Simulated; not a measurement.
# CdCO3: the cost of one run

Method: DFT PBE, scalar-relativistic, plane waves, PAW.

1 further run of the same task is left out (set aside as unsound or not needed).

### 1 The starting structure

It takes space group R3m (No. 160, trigonal). The conventional cell has a = 5.327 Å, b = 5.327 Å, c = 6.658 Å, α = 90.00°, β = 90.00°, γ = 120.00°. Cd (site symmetry 3m) has 9 O at 2.53 to 2.70 Å as nearest neighbours. Around C (site symmetry 3m) lie 3 O at 1.50 Å. O (site symmetry m) has 1 C at 1.50 Å as nearest neighbours.

Structure file:

```
CELL_PARAMETERS angstrom
2.66337 1.53770 2.21939
-2.66337 1.53770 2.21939
0.00000 -3.07539 2.21939
ATOMIC_POSITIONS crystal
Cd 0.00930 0.00930 0.00930
C 0.50000 0.50000 0.50000
O 0.54420 0.10720 0.54420
O 0.54420 0.54420 0.10720
O 0.10720 0.54420 0.54420
```

(A quick probe on a coarse mesh, which set the mesh and smearing, is not shown.)

### 3 A loose first relaxation

File input.yaml:

```yaml
crystal:
  lattice:
    - [2.6633676781, 1.5376960458, 2.2193897467]
    - [-2.6633676781, 1.5376960458, 2.2193897467]
    - [0.0, -3.0753920918, 2.2193897467]
  atoms:
    - { symbol: Cd, position: [0.0093, 0.0093, 0.0093] }
    - { symbol: C, position: [0.5, 0.5, 0.5] }
    - { symbol: O, position: [0.5442, 0.1072, 0.5442] }
    - { symbol: O, position: [0.5442, 0.5442, 0.1072] }
    - { symbol: O, position: [0.1072, 0.5442, 0.5442] }
basis:
  ecutwfc: 420
kpoints:
  mp_grid: { grid: [6, 6, 6] }
hamiltonian:
  xc: pbe
scf:
  occupations: { method: gaussian, width: 0.1 }
  lower_state_search: "off"
output:
  forces: true
  stress: true
  eigenvalues: true
relax:
  adjacent_minimum: "off"
  f_tol: 0.04
  max_steps: 70
  cell: { stress_tol: 0.4 }
```

Run with:

```
> dft run input.yaml --threads 1 --pin off --max-ram 2560MiB --backend cpu --events-out ev --progress --plain --runs-dir out
```

**Question.** How long does this run take on 1 thread of Arm Neoverse V1, shared host, and how much memory does it need?

About 1.7 min, with a peak of 0.36 GiB.
